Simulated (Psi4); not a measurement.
# CCl2NSi (SMILES N#C[Si](Cl)Cl): an attempt with Psi4

Wanted: a single-point energy of CCl2NSi.

Program for the calculation: Psi4 1.11.

### Step 1. The structure to begin with

The species is CCl2NSi (5 atoms), typed as a doublet with charge 0. As SMILES, `N#C[Si](Cl)Cl`. The coordinates come from a PBE0-D4/def2-TZVP relaxation.

Bond lengths: N1–C2 1.153 Å, C2–Si3 1.837 Å, Si3–Cl4 2.030 Å, Si3–Cl5 2.030 Å. Angles: N1–C2–Si3 173.8°, C2–Si3–Cl4 108.0°, C2–Si3–Cl5 108.0°, Cl4–Si3–Cl5 112.0°.

### Step 2. The input as written

Contents of run.py:

```python
import psi4

psi4.set_memory(1600000000)
psi4.set_num_threads(1)
psi4.core.set_output_file('ccl2nsi.out', False)

m = psi4.geometry("""
0 2
N      1.201600    -1.321300     1.493500
C      0.679800    -0.711000     0.665600
Si    -0.019800     0.182100    -0.779800
Cl    -1.952900    -0.397300    -0.997900
Cl     0.141100     2.173800    -0.422800
symmetry c1
""")

psi4.set_options(dict(basis='aug-cc-pVDZ', reference='uks', scf_type='df', soscf=True))

E, wfn = psi4.energy('r2scan', return_wfn=True)
print(f'r2scan energy: {E:.10f} Eh')
```

Started as:

```sh
python run.py
```

ccl2nsi.out:

```text
=> Loading Basis Set <=

    Name: AUG-CC-PVDZ
    Role: ORBITAL
    Keyword: BASIS

         ---------------------------------------------------------
                                   SCF
                              UKS Reference
                        1 Threads,   1525 MiB Core
         ---------------------------------------------------------

  ==> Geometry <==

    Molecular point group: c1
    Full point group: C1

    Geometry (in Angstrom), charge = 0, multiplicity = 2:

       Center              X                  Y                   Z               Mass
    ------------   -----------------  -----------------  -----------------  -----------------
         N            1.515734420317    -1.645567651153     1.837243171978    14.003074004430
         C            0.993934420317    -1.035267651153     1.009343171978    12.000000000000
         SI           0.294334420317    -0.142167651153    -0.436056828022    27.976926534650
         CL          -1.638765579683    -0.721567651153    -0.654156828022    34.968852682000
         CL           0.455234420317     1.849532348847    -0.079056828022    34.968852682000

  Running in c1 symmetry.

  Rotational constants: A =      0.08061  B =      0.07707  C =      0.04155 [cm^-1]
  Rotational constants: A =   2416.69966  B =   2310.36912  C =   1245.73887 [MHz]
  Nuclear repulsion =  295.386725315522369

  Charge       = 0
  Multiplicity = 2
  Electrons    = 61
  Nalpha       = 31
  Nbeta        = 30

  ==> Algorithm <==

  SCF Algorithm Type is DF.
  DIIS enabled.
  MOM disabled.
  Fractional occupation disabled.
  Guess Type is SAD.
  Energy threshold   = 1.00e-06
  Density threshold  = 1.00e-06
  Integral threshold = 1.00e-12

  ==> Primary Basis <==

  Basis Set: AUG-CC-PVDZ
    Blend: AUG-CC-PVDZ
    Number of shells: 51
    Number of basis functions: 127
    Number of Cartesian functions: 137
    Spherical Harmonics?: true
    Max angular momentum: 2

  ==> DFT Potential <==

   => LibXC <=

    Version 7.1.2

   => Composite Functional: R2SCAN <=

    r2SCAN Meta-GGA XC Functional  (0.1021/acs.jpclett.0c02405)

    Deriv               =              1
    GGA                 =           TRUE
    Meta                =           TRUE

    Exchange Hybrid     =          FALSE
    MP2 Hybrid          =          FALSE

   => Exchange Functionals <=

    1.0000   XC_MGGA_X_R2SCAN

   => Correlation Functionals <=

    1.0000   XC_MGGA_C_R2SCAN

   => LibXC Density Thresholds  <==

    XC_MGGA_C_R2SCAN:  1.00E-15
    XC_MGGA_X_R2SCAN:  1.00E-11

   => Molecular Quadrature <=

    Radial Scheme          =       TREUTLER
    Pruning Scheme         =           NONE
    Nuclear Scheme         =       TREUTLER

    Blocking Scheme        =         OCTREE
    BS radius alpha        =              1
    Pruning alpha          =              1
    Radial Points          =             75
    Spherical Points       =            302
    Total Points           =         109876
    Total Blocks           =            927
    Max Points             =            256
    Max Functions          =            127
    Weights Tolerance      =       1.00E-15

   => Loading Basis Set <=

    Name: (AUG-CC-PVDZ AUX)
    Role: JKFIT
    Keyword: DF_BASIS_SCF

  ==> Integral Setup <==

  DFHelper Memory: AOs need 0.072 GiB; user supplied 0.241 GiB.
  SCF_SUBTYPE=INCORE selected. In-core MEM_DF algorithm will be used.
  Using in-core AOs.

  ==> MemDFJK: Density-Fitted J/K Matrices <==

    J tasked:                   Yes
    K tasked:                    No
    wK tasked:                   No
    Memory [MiB]:               246
    Algorithm:                 Core
    Schwarz Cutoff:           1E-12
    Mask sparsity (%):       0.0496
    Fitting Condition:        1E-10

   => Auxiliary Basis Set <=

  Basis Set: (AUG-CC-PVDZ AUX)
    Blend: AUG-CC-PVDZ-JKFIT
    Number of shells: 176
    Number of basis functions: 556
    Number of Cartesian functions: 652
    Spherical Harmonics?: true
    Max angular momentum: 3

  Cached 100.0% of DFT collocation blocks in 0.877 [GiB].

  Minimum eigenvalue in the overlap matrix is 3.6444990457E-04.
  Reciprocal condition number of the overlap matrix is 5.1225396846E-05.
    Using symmetric orthogonalization.

  ==> Pre-Iterations <==

  SCF Guess: Superposition of Atomic Densities via on-the-fly atomic UHF (no occupation information).

   -------------------------
    Irrep   Nso     Nmo
   -------------------------
     A        127     127
   -------------------------
    Total     127     127
   -------------------------

  ==> Iterations <==

                           Total Energy        Delta E     RMS |[F,P]|

   @DF-UKS iter SAD: -1302.32198129749418   -1.30232e+03   0.00000e+00
   @DF-UKS iter   1: -1302.35611096499701   -3.41297e-02   5.56163e-03 ADIIS/DIIS
   @DF-UKS iter   2: -1299.31184742715982    3.04426e+00   1.63221e-02 ADIIS/DIIS
   @DF-UKS iter   3: -1302.60629091885266   -3.29444e+00   2.74592e-03 ADIIS/DIIS
```

Standard output:

```text
Traceback (most recent call last):
  File "run.py", line 19, in <module>
    E, wfn = psi4.energy('r2scan', return_wfn=True)
RuntimeError:
Fatal Error: Vx: UKS does not support rotated V builds for MGGA's
```

Wall time 8.1 s (1 thread of Intel Xeon 6975P-C (Granite Rapids), shared host); peak memory 1.2 GiB.

### Step 3. Diagnosis

The run ended with an error.

The log says `Fatal Error: Vx: UKS does not support rotated V builds for MGGA's`. To mend it: soscf at its default in place of yes. As typed, the program can't run this.
